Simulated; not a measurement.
# CsTiCl3: one candidate structure, part 2 of 2

Aim: relax CsTiCl3 from this start, cubic perovskite type (Pm-3m, No. 221), and see where it ends.

DFT PBEsol, scalar-relativistic, plane waves, PAW. Earlier steps stand in the parts before.

### Step 4. Second relaxation

The input, input.yaml:

```yaml
crystal:
  lattice:
    - [5.0019586811, 0.0, 0.0]
    - [0.0, 5.0019586811, 0.0]
    - [0.0, 0.0, 5.0019586811]
  atoms:
    - { symbol: Cs, position: [0.0, 0.0, 0.0] }
    - { symbol: Ti, position: [0.5, 0.5, 0.5], spin: 1.58 }
    - { symbol: Cl, position: [0.0, 0.5, 0.5] }
    - { symbol: Cl, position: [0.5, 0.0, 0.5] }
    - { symbol: Cl, position: [0.5, 0.5, 0.0] }
basis:
  ecutwfc: 420
kpoints:
  mp_grid: { grid: [8, 8, 8] }
hamiltonian:
  xc: pbesol
scf:
  occupations: { method: gaussian, width: 0.1 }
output:
  forces: true
  stress: true
  eigenvalues: true
  populations: true
magnetization:
  spin_polarized: true
relax:
  adjacent_minimum: "off"
  f_tol: 0.01
  max_steps: 80
  cell: { stress_tol: 0.05 }
```

Run with:

```bash
> dft run input.yaml --threads 1 --pin off --max-ram 2560MiB --backend cpu --events-out ev --progress --plain --runs-dir out
```

Standard output, cut to the lines that bear on the results:

```text
Warning: RAYON_NUM_THREADS=1 ignored (pool sized by the plan → 1); use --threads N
[...]
Pseudopotentials: kind: paw
Pseudopotential: Cs, paw, valence charge 9, recommended cutoff 420 eV (normal), Cs.paw
Pseudopotential: Ti, paw, valence charge 12, recommended cutoff 420 eV (normal), Ti.paw
Pseudopotential: Cl, paw, valence charge 7, recommended cutoff 420 eV (normal), Cl.paw
Functional definition: PBEsol
[...]
Crystal: 5 atoms, lattice volume = 125.147 Å³
Basis set: ecut = 420 eV, 2469 PW (Γ), exchange–correlation on 72×72×72 points (8 copies of the dense FFT grid, shifted against one another)
Bands: 27, of which v1, the nominal top of the filled ones, is band 21 counted from 1 (20 counted from 0)
Symmetry: 48 space group operations
Space group: Pm-3m (ITA 221), of the structure as read, at distance tolerance 5.0e-5 Å
[...]
       -0.000000       0.000000       0.004085
  P = ⅓ Tr σ = 0.0041 GPa (0.041 kbar)
--- Band table (eV; the first three rows and the last of 70) ---
[... band rows left out ...]
[...]
--- Relaxed structure (1 steps of the walk, 1 accepted, 1 SCFs on fresh bases) ---
  F+E_penalty+E_count = -11250.34877979 eV   max|allowed force component| = 4.665e-29 eV/Å   (the final SCF, on the basis selected at the relaxed cell)
  cell:  # Å, volume = 125.1470 Å³
    - [5.0019586811, 0.0, 0.0]
    - [0.0, 5.0019586811, 0.0]
    - [0.0, 0.0, 5.0019586811]
  atoms:
    - { symbol: Cs, position: [0.0, 0.0, 0.0] }
    - { symbol: Ti, position: [0.5, 0.5, 0.5] }
    - { symbol: Cl, position: [0.0, 0.5, 0.5] }
    - { symbol: Cl, position: [0.5, 0.0, 0.5] }
    - { symbol: Cl, position: [0.5, 0.5, 0.0] }
--- Löwdin populations: 5 sites ---
  site symbol       q [e]    m [muB]
     0     Cs      8.2465     0.0052
     1     Ti     11.2553     1.9265
     2     Cl      7.4317    -0.0003
     3     Cl      7.4317    -0.0003
     4     Cl      7.4317    -0.0003
  spilling = 0.004832 (of n_electrons = 42.000000)
```

Wall time 32 s (1 thread of Arm Neoverse V2, shared host); peak memory 0.53 GiB.

Step by step:

| step | E - E(step 1) (eV/cell) | largest force component (eV/Å) | pressure (GPa) | volume (Å³) |
| --- | --- | --- | --- | --- |
| 1 | 0.0000 | 0.0000 | 0.00 | 125.15 |
| 2 | 0.0000 | 0.0000 | 0.00 | 125.15 |

Step 1 is the start. Step 2 repeats the geometry before it on a plane-wave basis chosen anew for that cell, so its energy need not be comparable with the rows above.

|  | before | after | change |
| --- | --- | --- | --- |
| a (Å) | 5.002 | 5.002 | 0.0 % |
| b (Å) | 5.002 | 5.002 | 0.0 % |
| c (Å) | 5.002 | 5.002 | 0.0 % |
| volume (Å³/atom) | 25.03 | 25.03 | 0.0 % |
| shortest distance (Å) | 2.501 | 2.501 | 0.0 % |
| space group (0.01 Å) | Pm-3m | Pm-3m | same |

Forces and stress were held to the start's 48 operations: a distortion of lower symmetry was not tested.

Site by site:

```tsv
atom	moment in the atom's sphere (μB)	Löwdin electrons
Cs1	0.00	8.25
Ti2	1.44	11.26
Cl3	0.01	7.43
Cl4	0.01	7.43
Cl5	0.01	7.43
```

The Löwdin counts miss 0.20 of the 42 electrons, which the atomic orbitals do not span, so they are no charges.

### Step 5. Results

This closing draws on all 2 parts. Changes of volume or cell count from the first structure of part 1.

Formation energies count from the elements, computed with the same settings in runs not shown here.

```
                          quantity                                                                      value
                              cell  a = 5.002 Å, b = 5.002 Å, c = 5.002 Å, α = 90.00°, β = 90.00°, γ = 90.00°
                       space group                                                            Pm-3m (No. 221)
                            volume                                                              25.03 Å³/atom
                   gap on the mesh                                                               none (metal)
formation energy from the elements                                                             -1.702 eV/atom
                    largest moment                                                                    1.44 μB
```

**Reading.** The space group stayed Pm-3m, and from the first guess the volume went from 27.39 to 25.03 Å³/atom. With -1.70 eV/atom it lies under the elements, which doesn't yet make it stable against other compounds of them.
